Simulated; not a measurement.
# PBE0/3-21G run of H2 (hydrogen)

What is the vertical singlet–triplet gap of H2 (hydrogen) at PBE0/3-21G? 

Program for the calculation: unnamed code.

23 further runs of the same task are left out: 23 set aside as unsound or not needed.

## Step 1: Starting point

H2 has 2 atoms, charge 0, and is taken as a singlet. As SMILES, `[H][H]`. Geometry: relaxed at PBE0-D4/def2-TZVP.

Bond lengths: H1–H2 0.746 Å.

## Step 2: The energy at PBE0/3-21G

File run.yaml:

```yaml
crystal:
  periodic: [false, false, false]
  atoms:
    - {symbol: H, position_ang: [0.319300, -0.099200, 0.165500]}
    - {symbol: H, position_ang: [-0.319300, 0.099200, -0.165500]}
basis:
  gaussian:
    orbitals: 3-21G.json
accuracy: high
hamiltonian:
  xc: pbe0
```

The basis set 3-21G is read from a file made from the Basis Set Exchange's data (not shown).

Run with:

```
$ dft run run.yaml --threads 1 --pin off --max-ram 2610MiB --events-out events.jsonl --progress --plain --runs-dir runs
```

What it wrote:

```text
Warning: RAYON_NUM_THREADS=1 ignored (pool sized by the plan → 1); use --threads N
Functional definition: PBE0
  name "PBE0"
  parameter a = 0.25
  parameter kappa = 0.804
  parameter beta = 0.06672455060314922
  exchange = (1 - a)*pbe_x(kappa = kappa, mu = beta*pi^2/3) + a*exact_x
  correlation = pbe_c(beta = beta)
42 factors; integrals over basis functions are off by at most 3.2e-8 eV
mean field evaluation 1: about -31.5661 eV, gradient 2.1e0 eV
mean field evaluation 2: about -31.5814 eV, gradient 1.8e-1 eV
mean field evaluation 4: about -31.5551 eV, gradient 9.7e-3 eV
mean field evaluation 8: about -31.5551 eV, gradient 1.9e-8 eV
mean field -31.55505908 eV, -1.1596270324 hartree, gradient 3.2e-9 eV, S^2 0.000000; 0 other end points of the search recorded, 0 dependent functions left out
reference -31.55505993 eV, -1.1596270637 hartree; 1, 1 occupied and 3, 3 virtual orbitals, 42 factors
Total energy: -31.55505993 eV, -1.1596270637 hartree
```

It took 0.12 s on 1 thread of Arm Neoverse V1, shared host.

## Step 3: The triplet

File molecule.yaml:

```yaml
crystal:
  periodic: [false, false, false]
  atoms:
    - symbol: H
      position_ang: [0.319300, -0.099200, 0.165500]
    - symbol: H
      position_ang: [-0.319300, 0.099200, -0.165500]
basis:
  gaussian: {orbitals: 3-21G.json}
magnetization: {spin_polarized: true, initial_magnetization: 2}
hamiltonian: {xc: pbe0}
accuracy: high
```

The basis set 3-21G is read from a file made from the Basis Set Exchange's data (not shown).

Run with:

```
$ dft run molecule.yaml --threads 1 --pin off --max-ram 2610MiB --events-out events.jsonl --progress --plain --runs-dir runs
```

What it wrote:

```text
Warning: RAYON_NUM_THREADS=1 ignored (pool sized by the plan → 1); use --threads N
[... 7 set-up lines as earlier in the session ...]
42 factors; integrals over basis functions are off by at most 3.2e-8 eV
mean field evaluation 1: about -20.6599 eV, gradient 2.3e0 eV
mean field evaluation 2: about -20.7001 eV, gradient 1.2e-1 eV
mean field evaluation 4: about -20.7027 eV, gradient 1.9e-1 eV
mean field evaluation 8: about -20.7031 eV, gradient 3.8e-6 eV
mean field -20.70305082 eV, -0.7608230845 hartree, gradient 3.4e-8 eV, S^2 2.000000; 0 other end points of the search recorded, 0 dependent functions left out
reference -20.70305205 eV, -0.7608231299 hartree; 2, 0 occupied and 2, 4 virtual orbitals, 42 factors
Total energy: -20.70305205 eV, -0.7608231299 hartree
```

Wall time 0.2 s (1 thread of Arm Neoverse V1, shared host).

## Step 4: Outcome

Level: PBE0/3-21G.

| quantity | value |
| --- | --- |
| singlet: total energy | -1.15963 Eh |
| triplet: total energy | -0.76082 Eh |
| triplet: ⟨S²⟩ | 2.000 |
| vertical energy of the triplet above the singlet | 10.852 eV |

In words: At this shape the triplet lies 10.85 eV (250 kcal/mol) above the singlet.
